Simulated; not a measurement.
# LuBe3: what a guessed cell relaxes into

Where does this trial cell of LuBe3 go when cell and atoms are let free?

Method: DFT PBE, scalar-relativistic, plane waves, PAW.

## Step 1: The structure to begin with

Symmetry: Fm-3m, No. 225, cubic system. Conventional cell: a = 6.084 Å, b = 6.084 Å, c = 6.084 Å, α = 90.00°, β = 90.00°, γ = 90.00°. Around Lu (site symmetry m-3m) lie 8 Be at 2.63 Å. Around Be (site symmetry m-3m) lie 8 Be at 2.63 Å. Be (site symmetry -43m) is surrounded by 4 Lu at 2.63 Å and 4 Be at 2.63 Å.

As a file:

```cif
data_structure
_symmetry_space_group_name_H-M 'Fm-3m'
_symmetry_Int_Tables_number 225
_cell_length_a 6.0842
_cell_length_b 6.0842
_cell_length_c 6.0842
_cell_angle_alpha 90.000
_cell_angle_beta 90.000
_cell_angle_gamma 90.000
_cell_volume 225.22
loop_
_atom_site_label
_atom_site_type_symbol
_atom_site_symmetry_multiplicity
_atom_site_Wyckoff_symbol
_atom_site_fract_x
_atom_site_fract_y
_atom_site_fract_z
_atom_site_occupancy
Lu1 Lu 4 a 0.00000 0.00000 0.00000 1
Be1 Be 4 b 0.50000 0.00000 0.00000 1
Be2 Be 8 c 0.25000 0.75000 0.75000 1
```

The cell is invented: species swapped into a database cell of GdMg3 (Fm-3m, No. 225), with Lu on the Gd sites and Be on the Mg sites. The dimensions are guesses.

## Step 2: Probe: one point on a coarse mesh

Contents of input.yaml:

```yaml
crystal:
  lattice:
    - [0.0, 3.04210538, 3.04210538]
    - [3.04210538, 0.0, 3.04210538]
    - [3.04210538, 3.04210538, 0.0]
  atoms:
    - { symbol: Lu, position: [0.0, 0.0, 0.0] }
    - { symbol: Be, position: [0.5, 0.5, 0.5] }
    - { symbol: Be, position: [0.25, 0.25, 0.25] }
    - { symbol: Be, position: [0.75, 0.75, 0.75] }
basis:
  ecutwfc: 420
kpoints:
  mp_grid: { grid: [6, 6, 6] }
hamiltonian:
  xc: pbe
scf:
  occupations: { method: gaussian, width: 0.1 }
  lower_state_search: "off"
output:
  forces: true
  stress: true
  eigenvalues: true
```

Command:

```sh
> dft run input.yaml --threads 1 --pin off --max-ram 2560MiB --backend cpu --events-out ev --progress --plain --runs-dir out
```

The log of the run (excerpt; [...] marks lines left out):

```text
[...]
SCF converged after 6 iterations
Free energy (F): -15009.986606 eV
[...]
E sigma→0 (E₀):  -15009.983167 eV
Entropy (-TS):   -0.006878 eV (-1.719 meV/atom)
Fermi energy:    9.899031 eV
[...]
--- Forces (eV/Å), atoms counted from 1 ---
  atom   1  Lu    -0.00000000     0.00000000     0.00000000
  atom   2  Be     0.00000000    -0.00000000     0.00000000
  atom   3  Be     0.00000000    -0.00000000     0.00000000
  atom   4  Be     0.00000000    -0.00000000    -0.00000000
[...]
--- Stress (GPa, compression-positive) ---
       -7.951553       0.000000      -0.000000
        0.000000      -7.951553       0.000000
        0.000000      -0.000000      -7.951553
  P = ⅓ Tr σ = -7.9516 GPa (-79.516 kbar)
--- Band table (eV; the first three rows and the last of 16) ---
  k-point 0: bands = ["-45.5361", "-16.2688", "-16.2688", "-16.2688", "1.9153", "5.5361", "5.5628", "5.5628", "5.5628", "5.6065", "5.6065", "5.6065", "8.6842", "8.6842", "8.6842", "12.1395", "12.1395", "12.1395", "12.4560", "12.4560"]
[...]
```

Wall time 1.2 s (1 thread of Arm Neoverse V2, shared host); peak memory 0.3 GiB.

Read-out: pressure -8.0 GPa, largest force 0.00 eV/Å, gap on this mesh none (metal). A cheap, loose relaxation comes first.

## Step 3: Coarse relaxation

input.yaml: that of step 2 with these lines changed.

```diff
@@ -23 +23,6 @@
   eigenvalues: true
+relax:
+  adjacent_minimum: "off"
+  f_tol: 0.04
+  max_steps: 70
+  cell: { stress_tol: 0.4 }
```

Command:

```sh
> dft run input.yaml --threads 1 --pin off --max-ram 2560MiB --backend cpu --events-out ev --progress --plain --runs-dir out
```

The log of the run:

```text
Warning: RAYON_NUM_THREADS=1 ignored (pool sized by the plan → 1); use --threads N
Engine: dft, aarch64-unknown-linux-gnu
Pseudopotentials: kind: paw
Pseudopotential: Lu, paw, valence charge 25, recommended cutoff 420 eV (normal), Lu.paw
Pseudopotential: Be, paw, valence charge 2, recommended cutoff 420 eV (normal), Be.paw
Functional definition: PBE
  parameter kappa = 0.804
  parameter beta = 0.06672455060314922
  exchange = pbe_x(kappa = kappa, mu = beta*pi^2/3)
  correlation = pbe_c(beta = beta)
Crystal: 4 atoms, lattice volume = 56.306 Å³
Basis set: ecut = 420 eV, 1067 PW (Γ), exchange–correlation on 60×60×60 points (8 copies of the dense FFT grid, shifted against one another)
Bands: 20, of which v1, the nominal top of the filled ones, is band 16 counted from 1 (15 counted from 0)
Symmetry: 48 space group operations
Space group: Fm-3m (ITA 225), of the structure as read, at distance tolerance 3.8e-5 Å
k-points: 16 of 216
Non-local potential: Lu, projectors of the file, l = 0: 3, l = 1: 2, l = 2: 2, l = 3: 3
Non-local potential: Be, projectors of the file, l = 0: 2, l = 1: 2, l = 2: 1
PAW form: soft (Blöchl's): semilocal exchange-correlation on the pseudo side does not see the compensation charge
PAW one-centre angular grid: Lu, 590 points (default); XC on 64 Gauss nodes
PAW one-centre angular grid: Be, 110 points (default); XC on 64 Gauss nodes
Initial density: superposition of atomic densities (neutral atoms: chi_scale 0, normalization atom), corrected by the library's trained network
Initial wavefunctions: pseudopotential atomic-orbital guess
Functional: x = pbe(κ = 0.804, μ = 0.2195149727645171), c = pbe(β = 0.06672455060314922)
SCF iter   1: F=—  HF=-15009.990848 eV  |F-HF|=—  |Δ(HF+E_count)|=         —  Δρ=2.46e-3  dr2=7.06e-3  ethr=1.77e-3  ⟨swp⟩=5.9  Hψ=1734  notcnv=0
preconditioner: auto → none  [insulator: Δε(μ)=0.108 eV  Ē_g=11.232 eV  σ=0.100 eV  W_gap=0.55  n_scr=14 (ndim 8)  ℏωp=26.6 eV  f_vac=0.000  D(μ)=1.42/eV (n_scr^D=14)  ε∞_Penn≈6.6]
SCF iter   2: F=—  HF=-15009.986555 eV  |F-HF|=—  |Δ(HF+E_count)|=   4.29e-3  Δρ=5.70e-4  dr2=1.25e-4  ethr=2.28e-5  ⟨swp⟩=2.2  Hψ=729  notcnv=0
SCF iter   3: F=—  HF=-15009.986595 eV  |F-HF|=—  |Δ(HF+E_count)|=   3.98e-5  Δρ=3.01e-4  dr2=2.68e-5  ethr=4.04e-7  ⟨swp⟩=2.4  Hψ=591  notcnv=0  defer=2
SCF iter   4: F=—  HF=-15009.986613 eV  |F-HF|=—  |Δ(HF+E_count)|=   1.77e-5  Δρ=1.58e-4  dr2=1.08e-5  ethr=8.65e-8  ⟨swp⟩=3.4  Hψ=712  notcnv=0
SCF iter   5: F=—  HF=-15009.986606 eV  |F-HF|=—  |Δ(HF+E_count)|=   6.91e-6  Δρ=5.32e-5  dr2=8.95e-7  ethr=3.47e-8  ⟨swp⟩=3.0  Hψ=685  notcnv=0
SCF iter   6: F=-15009.986606 eV  HF=-15009.986606 eV  |F-HF|=5.09e-9  |Δ(HF+E_count)|=   1.08e-7  Δρ=7.05e-6  dr2=7.29e-9  ethr=3.23e-10  ⟨swp⟩=9.1  Hψ=2048  notcnv=0
SCF 1 converged in 6 iterations: F = -15009.986606 eV  dr2 = 7.29e-9
relax step   1: F+E_penalty+E_count = -15009.98660620 eV  Δ(F+E_penalty+E_count) = +0.000e0 eV  max|allowed force component| = 2.060e-18 eV/Å  Δτ_max = 0.0000 Å  P = -7.952 GPa  Ω = 56.306 Å³  (6 SCF iters, dr2 threshold 1.00e-7 eV, accepted)
Crystal: 4 atoms, lattice volume = 48.466 Å³
Basis set: ecut = 420 eV, 941 PW (Γ), exchange–correlation on 60×60×60 points (8 copies of the dense FFT grid, shifted against one another)
Initial density: handed on by an earlier stage of this run
Initial wavefunctions: those handed on with the density
iter 1 solved again at ethr=1.68e-4 eV; its pass at ethr=3.10e-3 eV (dr2=5.19e-2 eV) is discarded
SCF iter   1: F=—  HF=-15010.135545 eV  |F-HF|=—  |Δ(HF+E_count)|=         —  Δρ=1.05e-2  dr2=5.21e-2  ethr=1.68e-4  ⟨swp⟩=2.0  Hψ=2536  notcnv=0
preconditioner: auto → none  [insulator: Δε(μ)=0.208 eV  Ē_g=11.281 eV  σ=0.100 eV  W_gap=0.84  n_scr=14 (ndim 8)  ℏωp=28.7 eV  f_vac=0.000  D(μ)=0.89/eV (n_scr^D=0)  ε∞_Penn≈7.5]
SCF iter   2: F=—  HF=-15010.130110 eV  |F-HF|=—  |Δ(HF+E_count)|=   5.43e-3  Δρ=6.39e-3  dr2=2.00e-2  ethr=1.68e-4  ⟨swp⟩=3.4  Hψ=856  notcnv=0
SCF iter   3: F=—  HF=-15010.114779 eV  |F-HF|=—  |Δ(HF+E_count)|=   1.53e-2  Δρ=1.70e-3  dr2=7.04e-4  ethr=6.44e-5  ⟨swp⟩=2.7  Hψ=790  notcnv=0  defer=5
SCF iter   4: F=—  HF=-15010.114424 eV  |F-HF|=—  |Δ(HF+E_count)|=   3.55e-4  Δρ=5.53e-4  dr2=6.65e-5  ethr=2.27e-6  ⟨swp⟩=2.2  Hψ=562  notcnv=0  defer=6
SCF iter   5: F=—  HF=-15010.114431 eV  |F-HF|=—  |Δ(HF+E_count)|=   7.36e-6  Δρ=1.03e-4  dr2=4.47e-6  ethr=2.15e-7  ⟨swp⟩=2.6  Hψ=571  notcnv=0  defer=6
SCF iter   6: F=—  HF=-15010.114430 eV  |F-HF|=—  |Δ(HF+E_count)|=   1.16e-6  Δρ=3.41e-5  dr2=4.41e-7  ethr=1.44e-8  ⟨swp⟩=2.6  Hψ=576  notcnv=0  defer=6
SCF iter   7: F=-15010.114430 eV  HF=-15010.114430 eV  |F-HF|=1.24e-8  |Δ(HF+E_count)|=   1.40e-7  Δρ=2.74e-6  dr2=1.93e-9  ethr=1.29e-9  ⟨swp⟩=8.9  Hψ=2008  notcnv=0
SCF 2 converged in 7 iterations: F = -15010.114430 eV  dr2 = 1.93e-9
relax step   2: F+E_penalty+E_count = -15010.11442990 eV  Δ(F+E_penalty+E_count) = -1.278e-1 eV  max|allowed force component| = 1.287e-17 eV/Å  Δτ_max = 0.0000 Å  P = +4.216 GPa  Ω = 48.466 Å³  energy of the carried Pulay correction = +1.889e-3 eV  (7 SCF iters, dr2 threshold 4.00e-7 eV, accepted)
Crystal: 4 atoms, lattice volume = 50.922 Å³
Basis set: ecut = 420 eV, 965 PW (Γ), exchange–correlation on 60×60×60 points (8 copies of the dense FFT grid, shifted against one another)
iter 1 solved again at ethr=2.43e-5 eV; its pass at ethr=3.10e-3 eV (dr2=7.54e-3 eV) is discarded
SCF iter   1: F=—  HF=-15010.143544 eV  |F-HF|=—  |Δ(HF+E_count)|=         —  Δρ=3.76e-3  dr2=7.49e-3  ethr=2.43e-5  ⟨swp⟩=1.8  Hψ=2319  notcnv=0
preconditioner: auto → none  [insulator: Δε(μ)=0.185 eV  Ē_g=11.543 eV  σ=0.100 eV  W_gap=0.79  n_scr=14 (ndim 8)  ℏωp=28.0 eV  f_vac=0.000  D(μ)=0.94/eV (n_scr^D=0)  ε∞_Penn≈6.9]
SCF iter   2: F=—  HF=-15010.142558 eV  |F-HF|=—  |Δ(HF+E_count)|=   9.86e-4  Δρ=2.15e-3  dr2=2.41e-3  ethr=2.42e-5  ⟨swp⟩=3.1  Hψ=758  notcnv=0
SCF iter   3: F=—  HF=-15010.140632 eV  |F-HF|=—  |Δ(HF+E_count)|=   1.93e-3  Δρ=6.15e-4  dr2=1.10e-4  ethr=7.78e-6  ⟨swp⟩=2.3  Hψ=738  notcnv=0
SCF iter   4: F=—  HF=-15010.140579 eV  |F-HF|=—  |Δ(HF+E_count)|=   5.31e-5  Δρ=1.72e-4  dr2=7.49e-6  ethr=3.55e-7  ⟨swp⟩=2.2  Hψ=564  notcnv=0
SCF iter   5: F=—  HF=-15010.140582 eV  |F-HF|=—  |Δ(HF+E_count)|=   3.23e-6  Δρ=4.27e-5  dr2=9.50e-7  ethr=2.41e-8  ⟨swp⟩=2.8  Hψ=576  notcnv=0
SCF iter   6: F=-15010.140581 eV  HF=-15010.140581 eV  |F-HF|=3.09e-8  |Δ(HF+E_count)|=   8.21e-7  Δρ=7.13e-6  dr2=1.92e-8  ethr=1.29e-9  ⟨swp⟩=9.3  Hψ=2200  notcnv=0
SCF 3 converged in 6 iterations: F = -15010.140581 eV  dr2 = 1.92e-8
relax step   3: F+E_penalty+E_count = -15010.14058094 eV  Δ(F+E_penalty+E_count) = -2.615e-2 eV  max|allowed force component| = 1.373e-17 eV/Å  Δτ_max = 0.0000 Å  P = -0.547 GPa  Ω = 50.922 Å³  energy of the carried Pulay correction = +1.267e-3 eV  (6 SCF iters, dr2 threshold 4.00e-7 eV, accepted)
Crystal: 4 atoms, lattice volume = 50.627 Å³
iter 1 solved again at ethr=5.37e-7 eV; its pass at ethr=3.10e-3 eV (dr2=1.67e-4 eV) is discarded
SCF iter   1: F=—  HF=-15010.141220 eV  |F-HF|=—  |Δ(HF+E_count)|=         —  Δρ=4.17e-4  dr2=8.94e-5  ethr=5.37e-7  ⟨swp⟩=3.1  Hψ=2168  notcnv=0
preconditioner: auto → none  [insulator: Δε(μ)=0.184 eV  Ē_g=11.440 eV  σ=0.100 eV  W_gap=0.79  n_scr=14 (ndim 8)  ℏωp=28.1 eV  f_vac=0.000  D(μ)=0.94/eV (n_scr^D=0)  ε∞_Penn≈7.0]
SCF iter   2: F=—  HF=-15010.141209 eV  |F-HF|=—  |Δ(HF+E_count)|=   1.07e-5  Δρ=2.30e-4  dr2=2.79e-5  ethr=2.88e-7  ⟨swp⟩=3.4  Hψ=695  notcnv=0
SCF iter   3: F=—  HF=-15010.141187 eV  |F-HF|=—  |Δ(HF+E_count)|=   2.20e-5  Δρ=7.20e-5  dr2=1.43e-6  ethr=9.01e-8  ⟨swp⟩=3.2  Hψ=685  notcnv=0
SCF iter   4: F=-15010.141187 eV  HF=-15010.141187 eV  |F-HF|=2.34e-8  |Δ(HF+E_count)|=   7.70e-7  Δρ=2.05e-5  dr2=1.01e-7  ethr=1.29e-9  ⟨swp⟩=8.3  Hψ=2060  notcnv=0
SCF 4 converged in 4 iterations: F = -15010.141187 eV  dr2 = 1.01e-7
relax step   4: F+E_penalty+E_count = -15010.14118653 eV  Δ(F+E_penalty+E_count) = -6.056e-4 eV  max|allowed force component| = 1.395e-17 eV/Å  Δτ_max = 0.0000 Å  P = -0.030 GPa  Ω = 50.627 Å³  energy of the carried Pulay correction = +1.340e-3 eV  (4 SCF iters, dr2 threshold 4.00e-7 eV, accepted)
Initial wavefunctions: pseudopotential atomic-orbital guess (no wavefunctions were taken with the density)
iter 1 solved again at ethr=2.50e-8 eV; its pass at ethr=3.10e-3 eV (dr2=7.74e-6 eV) is discarded
SCF iter   1: F=—  HF=-15010.140201 eV  |F-HF|=—  |Δ(HF+E_count)|=         —  Δρ=7.56e-5  dr2=4.77e-7  ethr=2.50e-8  ⟨swp⟩=5.5  Hψ=3258  notcnv=0
preconditioner: auto → none  [insulator: Δε(μ)=0.185 eV  Ē_g=11.451 eV  σ=0.100 eV  W_gap=0.79  n_scr=14 (ndim 8)  ℏωp=28.1 eV  f_vac=0.000  D(μ)=0.94/eV (n_scr^D=0)  ε∞_Penn≈7.0]
SCF iter   2: F=—  HF=-15010.140211 eV  |F-HF|=—  |Δ(HF+E_count)|=   9.28e-6  Δρ=5.91e-5  dr2=7.87e-7  ethr=1.54e-9  ⟨swp⟩=3.1  Hψ=723  notcnv=0
SCF iter   3: F=—  HF=-15010.140210 eV  |F-HF|=—  |Δ(HF+E_count)|=   1.55e-7  Δρ=2.86e-5  dr2=9.03e-8  ethr=1.54e-9  ⟨swp⟩=3.1  Hψ=670  notcnv=0
SCF iter   4: F=—  HF=-15010.140211 eV  |F-HF|=—  |Δ(HF+E_count)|=   1.48e-7  Δρ=1.30e-5  dr2=1.37e-8  ethr=2.91e-10  ⟨swp⟩=2.1  Hψ=583  notcnv=0
SCF iter   5: F=—  HF=-15010.140211 eV  |F-HF|=—  |Δ(HF+E_count)|=   5.09e-8  Δρ=3.77e-6  dr2=2.02e-9  ethr=8.26e-12  ⟨swp⟩=6.4  Hψ=1985  notcnv=0
SCF iter   6: F=-15010.140211 eV  HF=-15010.140211 eV  |F-HF|=5.46e-11  |Δ(HF+E_count)|=   3.91e-9  Δρ=5.77e-7  dr2=5.44e-11  ethr=6.50e-12  ⟨swp⟩=5.7  Hψ=1374  notcnv=0
SCF 5 converged in 6 iterations: F = -15010.140211 eV  dr2 = 5.44e-11
relax step   5: F+E_penalty+E_count = -15010.14021064 eV  Δ(F+E_penalty+E_count) = +9.759e-4 eV  max|allowed force component| = 1.301e-17 eV/Å  Δτ_max = 0.0000 Å  P = -0.048 GPa  Ω = 50.627 Å³  stress off target by 4.83e-2 GPa  SCF on the basis re-selected at this cell (its energy is not comparable with the rows above)  (6 SCF iters)
basis re-selected at this cell: Δ(F+E_penalty+E_count) = +9.759e-4 eV, ΔP = -0.018 GPa vs the last step (what re-selecting the basis moved, of the pressure what is left beyond the Pulay correction that the steps carried, after the strain that the cell walked since its last selection, with what the two solves' SCF thresholds leave and, on support functions, any second-order correction that the steps lacked; it is no measure of the basis error at this ecutwfc). This SCF's stress stands 4.83e-2 GPa from its target on what of the cell is left free (relax.cell.stress_tol is 4.00e-1 GPa) and its largest allowed force component is 1.30e-17 eV/Å (relax.f_tol is 4.00e-2 eV/Å): within both
SCF converged after 6 iterations
Free energy (F): -15010.140211 eV
Harris-Foulkes:  -15010.140211 eV  (|F-HF|=5.46e-11)
Internal energy: -15010.135500 eV  (E = F + TS)
E sigma→0 (E₀):  -15010.137855 eV
Entropy (-TS):   -0.004711 eV (-1.178 meV/atom)
Fermi energy:    11.163470 eV
--- Per-component energies (eV) ---
  E_band       = -4.883719
  E_kinetic    = 482.175585
  E_local      = -7522.971732  (includes V_loc(G=0)·N_el)
  E_nonlocal   = 587.268059
  E_hartree    = 3211.423686
  E_xc         = -278.073147
  E_vxc        = -321.584659  (∫ρ·V_xc dr)
  E_paw        = -7552.554513  (= ΣΔE_a)
  E_vpaw       = 347.382114  (= ΣTr[D̂ρ^β])
  E_aug_tail   = 0.000027  (compensation charges beyond the density's cutoff)
  E_ewald      = -3937.403465
  E_smearing   = -0.004711  (= −TS)
  E_closure    = 0.000000  (closes the sum)
  Σ components = -15010.140211   (vs F -15010.140211, Δ=0.00e0)
--- Forces (eV/Å), atoms counted from 1 ---
  atom   1  Lu     0.00000000    -0.00000000    -0.00000000
  atom   2  Be     0.00000000    -0.00000000    -0.00000000
  atom   3  Be     0.00000000     0.00000000     0.00000000
  atom   4  Be    -0.00000000    -0.00000000    -0.00000000
  max |Σ_I F_I| component: 1.16e-18 eV/Å
--- Stress (GPa, compression-positive) ---
       -0.048334      -0.000000      -0.000000
       -0.000000      -0.048334      -0.000000
       -0.000000      -0.000000      -0.048334
  P = ⅓ Tr σ = -0.0483 GPa (-0.483 kbar)
--- Band table (eV; the first three rows and the last of 16) ---
  k-point 0: bands = ["-43.9923", "-14.7602", "-14.7602", "-14.7602", "2.8296", "7.0179", "7.0463", "7.0463", "7.0463", "7.1084", "7.1084", "7.1084", "9.7575", "9.7575", "9.7575", "13.5676", "13.5676", "13.5676", "13.8272", "13.8272"]
  k-point 1: bands = ["-43.9917", "-14.7878", "-14.7644", "-14.7644", "3.2184", "7.0233", "7.0461", "7.0550", "7.0550", "7.0951", "7.0951", "7.1087", "9.0174", "9.8560", "9.8560", "12.2999", "12.2999", "13.8118", "15.9497", "15.9497"]
  k-point 2: bands = ["-43.9906", "-14.8425", "-14.7730", "-14.7730", "4.2858", "7.0307", "7.0394", "7.0638", "7.0638", "7.0865", "7.0865", "7.1093", "7.6079", "9.6700", "9.6700", "12.5495", "12.5495", "13.7637", "15.0679", "16.1961"]
  k-point 15: bands = ["-43.9893", "-14.8471", "-14.8195", "-14.8057", "6.4754", "7.0232", "7.0422", "7.0520", "7.0625", "7.0734", "7.0855", "7.1002", "7.5842", "8.0434", "8.4841", "11.2750", "13.3107", "14.1163", "14.3650", "16.0447"]
--- Relaxed structure (4 steps of the walk, 4 accepted, 1 SCFs on fresh bases) ---
  F+E_penalty+E_count = -15010.14021064 eV   max|allowed force component| = 1.301e-17 eV/Å   (the final SCF, on the basis selected at the relaxed cell)
  cell:  # Å, volume = 50.6274 Å³
    - [1.9744566627470413e-34, 2.9361976070290874, 2.9361976070290874]
    - [2.9361976070290874, 2.7897161880103353e-33, 2.9361976070290874]
    - [2.9361976070290874, 2.9361976070290874, 2.3311327050497323e-33]
  atoms:
    - { symbol: Lu, position: [5.501473337089754e-34, -1.039288546680666e-33, -2.0554904936633528e-33] }
    - { symbol: Be, position: [0.5, 0.5, 0.5] }
    - { symbol: Be, position: [0.25, 0.25, 0.25] }
    - { symbol: Be, position: [0.7500000000000001, 0.7500000000000001, 0.7500000000000001] }
```

It took 6.5 s on 1 thread of Arm Neoverse V2, shared host; peak memory 0.32 GiB.

Step by step:

```csv
step,energy from step 1 (eV/cell),largest force component (eV/Å),pressure (GPa),volume (Å³)
1,0.0000,0.0000,-7.95,56.31
2,-0.1278,0.0000,4.22,48.47
3,-0.1540,0.0000,-0.55,50.92
4,-0.1546,0.0000,-0.03,50.63
5,-0.1536,0.0000,-0.05,50.63
```

Step 1 is the start. Step 5 repeats the geometry before it on a plane-wave basis chosen anew for that cell, so its energy need not be comparable with the rows above.

Lengths and angles in the start's conventional setting:

|  | before | after | change |
| --- | --- | --- | --- |
| a (Å) | 6.084 | 5.872 | -3.5 % |
| b (Å) | 6.084 | 5.872 | -3.5 % |
| c (Å) | 6.084 | 5.872 | -3.5 % |
| volume (Å³/atom) | 14.08 | 12.66 | -10.1 % |
| shortest distance (Å) | 2.635 | 2.543 | -3.5 % |
| space group (0.01 Å) | Fm-3m | Fm-3m | same |

The run keeps the 48 symmetry operations of the start, so it could not have lowered the symmetry.

(Continued in part 2 of 2.)
